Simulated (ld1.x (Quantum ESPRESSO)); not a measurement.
# Sulfur: generating and testing a TM potential

Task: generate the file, and judge it by its errors in other configurations, its logarithmic derivatives, its ghosts and its cutoff.

Method: ld1.x (Quantum ESPRESSO) 7.5, PBE, scalar-relativistic.

## 1. The atom and the settings

The settings as typed:

| Quantity | Value |
| --- | --- |
| element | sulfur (S, Z = 16) |
| type | norm-conserving Troullier–Martins (Kleinman–Bylander form) |
| frozen core | [Ne] |
| valence charge | 6 |
| reference configuration | 3s2 3p3.5 (charge +0.5) |
| partial waves | 3s (bound): rc 1.25 bohr; 3p (bound): rc 1.20 bohr; 3d channel at -0.15 Ry: rc 1.00 bohr |
| local potential | the d channel |
| core correction | not asked for |

The nodes and maxima of the atom's own shells, from an earlier all-electron run, set the scale for the radii.

All-electron outer shells of the reference configuration (PBE, scalar-relativistic, ld1.x):

```
shell  level (eV)  outermost node (bohr)  outermost maximum (bohr)
   2p     -162.08                      –                      0.33
   3s      -22.24                   0.60                      1.40
   3p      -11.70                   0.58                      1.57
   3d       -0.74                      –                      4.55
```

## 2. Generation

S.in

```
 &input
   title='S', zed=16., rel=1, dft='PBE', iswitch=3,
   config='[Ne] 3s2 3p3.5 3d-2',
   nld=3, rlderiv=1.35, eminld=-4.0, emaxld=5.0, deld=0.02
 /
 &inputp
   pseudotype=2, tm=.true., lloc=2,
   nlcc=.false.,
   file_pseudopw='S.UPF', file_wfcaegen='ae.wfc', file_wfcncgen='nc.wfc', file_beta='beta', file_chi='chi'
 /
3
3S  1  0   2.00   0.00  1.25  1.25  0.0
3P  2  1   3.50   0.00  1.20  1.20  0.0
3D  3  2  -2.00  -0.15  1.00  1.00  0.0
 &test
   configts(1)='3s2 3p3.5'
 /
```

Launch:

```sh
$ ld1.x < S.in > S.out
```

Output in S.out (without the banner and most projector matrices):

```text
     Program LD1 v.7.5
     --------------------------- All-electron run ----------------------------

     S
     scalar relativistic calculation

     atomic number is 16.00
     dft =PBE   lsd =0 sic =0 latt =0  beta=0.20 tr2=1.0E-14
     Exchange-correlation= PBE
                           (   1   4   3   4   0   0   0)
     mesh =1151 r(mesh) =  99.72449 a.u. xmin = -7.00 dx = 0.01250
     1 Ry =  13.60569312 eV, c = 137.03599908

     n l     nl                  e(Ry)          e(Ha)          e(eV)
     1 0     1S 1( 2.00)      -177.2488       -88.6244     -2411.5929
     2 0     2S 1( 2.00)       -15.9692        -7.9846      -217.2723
     2 1     2P 1( 6.00)       -11.9126        -5.9563      -162.0796
     3 0     3S 1( 2.00)        -1.6348        -0.8174       -22.2424
     3 1     3P 1( 3.50)        -0.8602        -0.4301       -11.7036

     final scf error:  1.6E-15 reached in  26 iterations

     Etot =    -797.750778 Ry,    -398.875389 Ha,  -10853.952277 eV

     Ekin =     800.809050 Ry,     400.404525 Ha,   10895.562180 eV
     Encl =   -1896.269056 Ry,    -948.134528 Ha,  -25800.054850 eV
     Eh   =     348.338980 Ry,     174.169490 Ha,    4739.393271 eV
     Exc  =     -50.629753 Ry,     -25.314876 Ha,    -688.852878 eV

     normalization and overlap integrals

     s(1S/1S) =  1.000000  <r> =   0.0969  <r2> =    0.0126  r(max) =   0.0633
     s(2S/2S) =  1.000000  <r> =   0.4789  <r2> =    0.2730  r(max) =   0.3877
     s(2P/2P) =  1.000000  <r> =   0.4424  <r2> =    0.2448  r(max) =   0.3254
     s(3S/3S) =  1.000000  <r> =   1.6662  <r2> =    3.2179  r(max) =   1.4048
     s(3P/3P) =  1.000000  <r> =   1.9752  <r2> =    4.6414  r(max) =   1.5721

     ------------------------ End of All-electron run ------------------------

     --------------------- Generating NC pseudopotential ---------------------

      Generating local pot.: lloc=2, matching radius rcloc =   1.0000

      Wfc   3S  rcut= 1.255  Using Troullier-Martins method

      Wfc   3P  rcut= 1.194  Using Troullier-Martins method

     ------------------- End of pseudopotential generation -------------------

     [... the all-electron block is printed once more ...]


     Computing logarithmic derivative in   1.34471
     Computing logarithmic derivative in   1.34471
     Computing the partial wave expansion
     R is outside the sphere for l=    0 j= 0.00
     R is outside the sphere for l=    1 j= 0.00
       no projector for channel:   2

     ---------------------- Testing the pseudopotential ----------------------

     S
     scalar relativistic calculation

     atomic number is 16.00   valence charge is  6.00
     dft =PBE   lsd =0 sic =0 latt =0  beta=0.20 tr2=1.0E-14
     mesh =1151 r(mesh) =  99.72449 xmin = -7.00 dx = 0.01250

     n l     nl             e AE (Ry)        e PS (Ry)    De AE-PS (Ry)
     1 0     3S   1( 2.00)       -1.63479       -1.63480        0.00001
     2 1     3P   1( 3.50)       -0.86020       -0.86019       -0.00002

     eps = 6.8E-16  iter = 13

     Etot =    -797.750778 Ry,    -398.875389 Ha,  -10853.952277 eV
     Etotps =   -19.814814 Ry,      -9.907407 Ha,    -269.594284 eV

     Ekin =       7.054450 Ry,       3.527225 Ha,      95.980678 eV
     Encl =     -42.776247 Ry,     -21.388123 Ha,    -582.000489 eV
     Ehrt =      14.668410 Ry,       7.334205 Ha,     199.573879 eV
     Ecxc =      -3.865025 Ry,      -1.932513 Ha,     -52.586344 eV
     Epseu=       5.103598 Ry,       2.551799 Ha,      69.437992 eV

     ---------------------- End of pseudopotential test ----------------------
```

Run time: 1.1 s. Hardware: 1 thread of Neoverse-V1, shared host. This counts the later configuration tests of the new file too.

All-electron and pseudo partial waves u(r) = r·R(r), from the program's wave files:

| r (bohr) | 3p AE | 3p PS | 3s AE | 3s PS |
| --- | --- | --- | --- | --- |
| 0.062 | -0.0867 | 0.0050 | 0.2116 | 0.0235 |
| 0.125 | -0.2183 | 0.0200 | 0.0148 | 0.0479 |
| 0.188 | -0.3089 | 0.0438 | -0.2122 | 0.0733 |
| 0.250 | -0.3435 | 0.0740 | -0.3579 | 0.0999 |
| 0.312 | -0.3304 | 0.1087 | -0.4126 | 0.1286 |
| 0.375 | -0.2806 | 0.1464 | -0.3910 | 0.1604 |
| 0.438 | -0.2062 | 0.1844 | -0.3145 | 0.1957 |
| 0.500 | -0.1190 | 0.2208 | -0.2058 | 0.2341 |
| 0.562 | -0.0253 | 0.2558 | -0.0800 | 0.2769 |
| 0.625 | 0.0713 | 0.2904 | 0.0534 | 0.3249 |
| 0.688 | 0.1652 | 0.3253 | 0.1842 | 0.3778 |
| 0.750 | 0.2526 | 0.3612 | 0.3048 | 0.4340 |
| 0.812 | 0.3335 | 0.4001 | 0.4144 | 0.4935 |
| 0.875 | 0.4080 | 0.4433 | 0.5126 | 0.5558 |
| 0.938 | 0.4746 | 0.4899 | 0.5971 | 0.6175 |
| 1.000 | 0.5324 | 0.5373 | 0.6671 | 0.6752 |
| 1.062 | 0.5827 | 0.5836 | 0.7246 | 0.7269 |
| 1.125 | 0.6263 | 0.6263 | 0.7708 | 0.7711 |
| 1.188 | 0.6625 | 0.6625 | 0.8054 | 0.8055 |
| 1.250 | 0.6914 | 0.6914 | 0.8294 | 0.8294 |
| 1.312 | 0.7141 | 0.7141 | 0.8442 | 0.8442 |
| 1.375 | 0.7314 | 0.7314 | 0.8512 | 0.8512 |
| 1.438 | 0.7433 | 0.7433 | 0.8509 | 0.8509 |
| 1.500 | 0.7503 | 0.7503 | 0.8446 | 0.8446 |
| 1.562 | 0.7531 | 0.7531 | 0.8332 | 0.8332 |
| 1.625 | 0.7522 | 0.7522 | 0.8174 | 0.8174 |

## 3. Testing the new file in other configurations

S.test.in

```
 &input
   title='S', zed=16., rel=1, dft='PBE', iswitch=2,
   config='[Ne] 3s2 3p3.5 3d-2'
 /
 &test
   file_pseudo='S.UPF', nconf=8,
   configts(1)='3s2 3p3.5',
   configts(2)='3s2 3p4',
   configts(3)='3s2 3p3',
   configts(4)='3s2 3p2',
   configts(5)='3s0 3p6',
   configts(6)='3s2 3p4.3',
   configts(7)='3s2 3p1',
   configts(8)='3s1 3p5'
 /
```

Launch:

```sh
$ ld1.x < S.test.in > S.test.out
```

S.test.out, the pseudopotential blocks:

```text
     ---------------------- Testing the pseudopotential ----------------------

     S
     scalar relativistic calculation

     atomic number is 16.00   valence charge is  6.00
     dft =PBE   lsd =0 sic =0 latt =0  beta=0.20 tr2=1.0E-14
     mesh =1151 r(mesh) =  99.72449 xmin = -7.00 dx = 0.01250

     n l     nl             e AE (Ry)        e PS (Ry)    De AE-PS (Ry)
     1 0     3S   1( 2.00)       -1.63479       -1.63480        0.00001
     2 1     3P   1( 3.50)       -0.86020       -0.86019       -0.00002

     eps = 3.6E-15  iter =  6

     Etot =    -797.750778 Ry,    -398.875389 Ha,  -10853.952278 eV
     Etotps =   -19.814814 Ry,      -9.907407 Ha,    -269.594285 eV

     Ekin =       7.054450 Ry,       3.527225 Ha,      95.980677 eV
     Encl =     -42.776247 Ry,     -21.388123 Ha,    -582.000489 eV
     Ehrt =      14.668410 Ry,       7.334205 Ha,     199.573879 eV
     Ecxc =      -3.865025 Ry,      -1.932513 Ha,     -52.586344 eV
     Epseu=       5.103598 Ry,       2.551799 Ha,      69.437992 eV

     ---------------------- End of pseudopotential test ----------------------

     ---------------------- Testing the pseudopotential ----------------------

     S
     scalar relativistic calculation

     atomic number is 16.00   valence charge is  6.00
     dft =PBE   lsd =0 sic =0 latt =0  beta=0.20 tr2=1.0E-14
     mesh =1151 r(mesh) =  99.72449 xmin = -7.00 dx = 0.01250

     n l     nl             e AE (Ry)        e PS (Ry)    De AE-PS (Ry)
     1 0     3S   1( 2.00)       -1.26832       -1.26853        0.00020
     2 1     3P   1( 4.00)       -0.51514       -0.51527        0.00013

     eps = 7.4E-15  iter = 15

     Etot =    -798.093271 Ry,    -399.046635 Ha,  -10858.612127 eV
     Etotps =   -20.157363 Ry,     -10.078681 Ha,    -274.254892 eV
     dEtot_ae =      -0.342493 Ry
     dEtot_ps =      -0.342548 Ry,   Delta E=       0.000056 Ry

     Ekin =       7.309638 Ry,       3.654819 Ha,      99.452688 eV
     Encl =     -45.226707 Ry,     -22.613353 Ha,    -615.340695 eV
     Ehrt =      16.782231 Ry,       8.391115 Ha,     228.333880 eV
     Ecxc =      -4.159984 Ry,      -2.079992 Ha,     -56.599462 eV
     Epseu=       5.137460 Ry,       2.568730 Ha,      69.898698 eV

     ---------------------- End of pseudopotential test ----------------------

     ---------------------- Testing the pseudopotential ----------------------

     S
     scalar relativistic calculation

     atomic number is 16.00   valence charge is  6.00
     dft =PBE   lsd =0 sic =0 latt =0  beta=0.20 tr2=1.0E-14
     mesh =1151 r(mesh) =  99.72449 xmin = -7.00 dx = 0.01250

     n l     nl             e AE (Ry)        e PS (Ry)    De AE-PS (Ry)
     1 0     3S   1( 2.00)       -2.03078       -2.03046       -0.00032
     2 1     3P   1( 3.00)       -1.23448       -1.23424       -0.00024

     eps = 1.5E-15  iter = 24

     Etot =    -797.228269 Ry,    -398.614134 Ha,  -10846.843171 eV
     Etotps =   -19.292329 Ry,      -9.646165 Ha,    -262.485511 eV
     dEtot_ae =       0.522510 Ry
     dEtot_ps =       0.522485 Ry,   Delta E=       0.000025 Ry

     Ekin =       6.702204 Ry,       3.351102 Ha,      91.188127 eV
     Encl =     -40.044043 Ry,     -20.022021 Ha,    -544.826959 eV
     Ehrt =      12.565071 Ry,       6.282535 Ha,     170.956496 eV
     Ecxc =      -3.541527 Ry,      -1.770763 Ha,     -48.184929 eV
     Epseu=       5.025966 Ry,       2.512983 Ha,      68.381755 eV

     ---------------------- End of pseudopotential test ----------------------

     ---------------------- Testing the pseudopotential ----------------------

     S
     scalar relativistic calculation

     atomic number is 16.00   valence charge is  6.00
     dft =PBE   lsd =0 sic =0 latt =0  beta=0.20 tr2=1.0E-14
     mesh =1151 r(mesh) =  99.72449 xmin = -7.00 dx = 0.01250

     n l     nl             e AE (Ry)        e PS (Ry)    De AE-PS (Ry)
     1 0     3S   1( 2.00)       -2.89551       -2.89410       -0.00140
     2 1     3P   1( 2.00)       -2.05644       -2.05559       -0.00085

     eps = 6.9E-15  iter = 27

     Etot =    -795.590456 Ry,    -397.795228 Ha,  -10824.559602 eV
     Etotps =   -17.654942 Ry,      -8.827471 Ha,    -240.207728 eV
     dEtot_ae =       2.160322 Ry
     dEtot_ps =       2.159872 Ry,   Delta E=       0.000450 Ry

     Ekin =       5.703156 Ry,       2.851578 Ha,      77.595395 eV
     Encl =     -33.808321 Ry,     -16.904161 Ha,    -459.985641 eV
     Ehrt =       8.579975 Ry,       4.289987 Ha,     116.736503 eV
     Ecxc =      -2.834367 Ry,      -1.417183 Ha,     -38.563521 eV
     Epseu=       4.704614 Ry,       2.352307 Ha,      64.009536 eV

     ---------------------- End of pseudopotential test ----------------------

     ---------------------- Testing the pseudopotential ----------------------

     S
     scalar relativistic calculation

     atomic number is 16.00   valence charge is  6.00
     dft =PBE   lsd =0 sic =0 latt =0  beta=0.20 tr2=1.0E-14
     mesh =1151 r(mesh) =  99.72449 xmin = -7.00 dx = 0.01250

     n l     nl             e AE (Ry)        e PS (Ry)    De AE-PS (Ry)
     1 0     3S   1( 0.00)       -1.36416       -1.36285       -0.00131
     2 1     3P   1( 6.00)       -0.59357       -0.59307       -0.00050

     eps = 3.8E-17  iter = 11

     Etot =    -796.568914 Ry,    -398.284457 Ha,  -10837.872201 eV
     Etotps =   -18.633495 Ry,      -9.316747 Ha,    -253.521611 eV
     dEtot_ae =       1.181864 Ry
     dEtot_ps =       1.181320 Ry,   Delta E=       0.000544 Ry

     Ekin =       8.937140 Ry,       4.468570 Ha,     121.595978 eV
     Encl =     -44.009198 Ry,     -22.004599 Ha,    -598.775642 eV
     Ehrt =      16.261857 Ry,       8.130928 Ha,     221.253835 eV
     Ecxc =      -4.031521 Ry,      -2.015760 Ha,     -54.851634 eV
     Epseu=       4.208228 Ry,       2.104114 Ha,      57.255852 eV

     ---------------------- End of pseudopotential test ----------------------

     ---------------------- Testing the pseudopotential ----------------------

     S
     scalar relativistic calculation

     atomic number is 16.00   valence charge is  6.00
     dft =PBE   lsd =0 sic =0 latt =0  beta=0.20 tr2=1.0E-14
     mesh =1151 r(mesh) =  99.72449 xmin = -7.00 dx = 0.01250

     n l     nl             e AE (Ry)        e PS (Ry)    De AE-PS (Ry)
     1 0     3S   1( 2.00)       -1.06534       -1.06560        0.00027
     2 1     3P   1( 4.30)       -0.32453       -0.32470        0.00017

     eps = 7.4E-15  iter = 17

     Etot =    -798.218869 Ry,    -399.109435 Ha,  -10860.320983 eV
     Etotps =   -20.283020 Ry,     -10.141510 Ha,    -275.964548 eV
     dEtot_ae =      -0.468091 Ry
     dEtot_ps =      -0.468206 Ry,   Delta E=       0.000115 Ry

     Ekin =       7.416138 Ry,       3.708069 Ha,     100.901701 eV
     Encl =     -46.547423 Ry,     -23.273711 Ha,    -633.309948 eV
     Ehrt =      18.026918 Ry,       9.013459 Ha,     245.268719 eV
     Ecxc =      -4.319499 Ry,      -2.159750 Ha,     -58.769782 eV
     Epseu=       5.140845 Ry,       2.570423 Ha,      69.944762 eV

     ---------------------- End of pseudopotential test ----------------------

     ---------------------- Testing the pseudopotential ----------------------

     S
     scalar relativistic calculation

     atomic number is 16.00   valence charge is  6.00
     dft =PBE   lsd =0 sic =0 latt =0  beta=0.20 tr2=1.0E-14
     mesh =1151 r(mesh) =  99.72449 xmin = -7.00 dx = 0.01250

     n l     nl             e AE (Ry)        e PS (Ry)    De AE-PS (Ry)
     1 0     3S   1( 2.00)       -3.83970       -3.83646       -0.00325
     2 1     3P   1( 1.00)       -2.96012       -2.95840       -0.00172

     eps = 1.5E-16  iter = 21

     Etot =    -793.088429 Ry,    -396.544214 Ha,  -10790.517782 eV
     Etotps =   -15.154003 Ry,      -7.577001 Ha,    -206.180712 eV
     dEtot_ae =       4.662349 Ry
     dEtot_ps =       4.660812 Ry,   Delta E=       0.001538 Ry

     Ekin =       4.296536 Ry,       2.148268 Ha,      58.457347 eV
     Encl =     -26.604866 Ry,     -13.302433 Ha,    -361.977638 eV
     Ehrt =       5.122795 Ry,       2.561397 Ha,      69.699173 eV
     Ecxc =      -2.080635 Ry,      -1.040317 Ha,     -28.308476 eV
     Epseu=       4.112167 Ry,       2.056083 Ha,      55.948881 eV

     ---------------------- End of pseudopotential test ----------------------

     ---------------------- Testing the pseudopotential ----------------------

     S
     scalar relativistic calculation

     atomic number is 16.00   valence charge is  6.00
     dft =PBE   lsd =0 sic =0 latt =0  beta=0.20 tr2=1.0E-14
     mesh =1151 r(mesh) =  99.72449 xmin = -7.00 dx = 0.01250

     n l     nl             e AE (Ry)        e PS (Ry)    De AE-PS (Ry)
     1 0     3S   1( 1.00)       -1.31802       -1.31778       -0.00024
     2 1     3P   1( 5.00)       -0.55568       -0.55564       -0.00004

     eps = 5.6E-15  iter = 30

     Etot =    -797.335435 Ry,    -398.667718 Ha,  -10848.301246 eV
     Etotps =   -19.399562 Ry,      -9.699781 Ha,    -263.944481 eV
     dEtot_ae =       0.415343 Ry
     dEtot_ps =       0.415253 Ry,   Delta E=       0.000090 Ry

     Ekin =       8.111186 Ry,       4.055593 Ha,     110.358302 eV
     Encl =     -44.567261 Ry,     -22.283630 Ha,    -606.368474 eV
     Ehrt =      16.507442 Ry,       8.253721 Ha,     224.595192 eV
     Ecxc =      -4.092203 Ry,      -2.046102 Ha,     -55.677260 eV
     Epseu=       4.641275 Ry,       2.320637 Ha,      63.147759 eV

     ---------------------- End of pseudopotential test ----------------------
```

Excitation and ionisation energies from 3s2 3p3.5, with the error of the potential.

```csv
valence configuration,charge,ΔE all-electron (eV),error AE − PS (meV)
3s2 3p4,0,-4.660,+0.8
3s2 3p3,+1,7.109,+0.3
3s2 3p2,+2,29.393,+6.1
3s0 3p6,0,16.080,+7.4
3s2 3p4.3,-0.3,-6.369,+1.6
3s2 3p1,+3,63.434,+21
3s1 3p5,0,5.651,+1.2
```

## 4. Scattering by logarithmic derivatives

Taken from the files of the generation run. The phase is arctan(r·u′/u) with u = r·R, unwrapped, with energies in Ry. A pole is an energy at which the radial function vanishes at the test radius. The pseudo phase is shifted by a multiple of π to meet the all-electron one at the reference energy. Levels narrower than the energy grid can be missing from the poles. The last column is the largest difference on the grid between −1 and +1 Ry.

| channel | radius (bohr) | reference (Ry) | poles AE | poles PS | window around the reference with phases within 0.05 rad (Ry) | largest difference near zero (rad) |
| --- | --- | --- | --- | --- | --- | --- |
| s | 1.34 | -1.63 | none | -3.88 | above -3.3 | 0.018 |
| p | 1.34 | -0.86 | none | 4.50 | below 0.8 | 0.051 |
| d | 1.34 | -0.15 | none | none | the whole range | 0.000 |

Phases (rad) along the scan:

| E (Ry) | p AE | p PS | s AE | s PS |
| --- | --- | --- | --- | --- |
| -4.00 | 1.103 | 1.090 | 0.950 | 3.425 |
| -3.52 | 1.061 | 1.050 | 0.869 | 0.962 |
| -3.04 | 1.009 | 0.999 | 0.763 | 0.795 |
| -2.56 | 0.944 | 0.935 | 0.620 | 0.632 |
| -2.08 | 0.859 | 0.853 | 0.426 | 0.429 |
| -1.60 | 0.746 | 0.742 | 0.172 | 0.172 |
| -1.12 | 0.592 | 0.591 | -0.128 | -0.124 |
| -0.64 | 0.382 | 0.382 | -0.429 | -0.419 |
| -0.16 | 0.109 | 0.101 | -0.687 | -0.671 |
| 0.32 | -0.205 | -0.232 | -0.884 | -0.867 |
| 0.80 | -0.508 | -0.560 | -1.031 | -1.012 |
| 1.28 | -0.756 | -0.828 | -1.140 | -1.122 |
| 1.76 | -0.942 | -1.028 | -1.222 | -1.205 |
| 2.24 | -1.079 | -1.176 | -1.287 | -1.271 |
| 2.72 | -1.180 | -1.289 | -1.338 | -1.323 |
| 3.20 | -1.257 | -1.379 | -1.380 | -1.366 |
| 3.68 | -1.318 | -1.455 | -1.415 | -1.402 |
| 4.16 | -1.366 | -1.524 | -1.445 | -1.433 |
| 4.64 | -1.406 | -1.591 | -1.471 | -1.459 |

## 5. Plane-wave convergence, by spherical Bessel functions

A separate test, outside the generator: the pseudo-atom's Hamiltonian at the reference potential is diagonalised in spherical Bessel functions j_l(qr) that vanish at 20 bohr, with q² up to the cutoff.

All-electron valence levels (Ry): 3s -1.6348, 3p -0.8602. The lowest levels of each channel (Ry) by cutoff; the last column sums, over occupied levels, occupation times the distance from the level at 400 Ry. A positive value at high cutoff is not a bound level.

| cutoff (Ry) | s #1 | s #2 | p #1 | d #1 | f #1 | Σ f·Δε (mRy) |
| --- | --- | --- | --- | --- | --- | --- |
| 8 | -1.5498 | -0.1914 | -0.8326 | -0.0416 | 0.0395 | 266.8 |
| 18 | -1.6211 | -0.1938 | -0.8487 | -0.0473 | 0.0395 | 67.8 |
| 40 | -1.8754 | -1.6076 | -0.8501 | -0.0513 | 0.0395 | 89.8 |
| 60 | -3.4883 | -1.6343 | -0.8562 | -0.0526 | 0.0395 | 15.0 |
| 70 | -3.7457 | -1.6344 | -0.8586 | -0.0530 | 0.0395 | 6.5 |
| 110 | -3.9179 | -1.6347 | -0.8598 | -0.0535 | 0.0395 | 1.6 |
| 140 | -3.9212 | -1.6348 | -0.8601 | -0.0535 | 0.0395 | 0.4 |
| 180 | -3.9215 | -1.6348 | -0.8602 | -0.0535 | 0.0395 | 0.2 |
| 400 | -3.9233 | -1.6348 | -0.8602 | -0.0535 | 0.0395 | 0.0 |

The sum stays within 10 mRy from 70 Ry and within 1 mRy from 140 Ry. The sum leaves out empty levels, which can need more. Ghost test: ghost state, bound below the all-electron valence or empty levels of the same l: s at -53.4 eV.

## 6. Results

| quantity | value |
| --- | --- |
| cutoffs for 10 and 1 mRy, occupied levels | 70 Ry and 140 Ry |
| bound ghosts | s at -53.38 eV |
| largest test error (AE − PS) | +21 meV, for 3s2 3p1 |
| largest phase difference near zero energy, channels read | 0.051 rad |

In words: A bound ghost (s) makes it unfit for use: electrons can fall into a state that the atom doesn't have. The worst unpolarised test, 3s2 3p1, is off by 21 meV on 63.4 eV; by total energies transferability rates as good. Atomic tests can pass in spite of a ghost, since they solve only for the levels asked. The potential is of middling hardness: the looser tolerance needs 70 Ry. The slowest occupied level is 3p: taken alone it needs 80 Ry to come within 1 mRy, against 55 Ry for 3s. Near zero energy the largest phase difference among the channels read is 0.05 rad, in the p channel. The pseudo curves have a pole with no partner nearby in the atom's: s at -3.88 Ry. All of this concerns the isolated atom, not yet a solid.
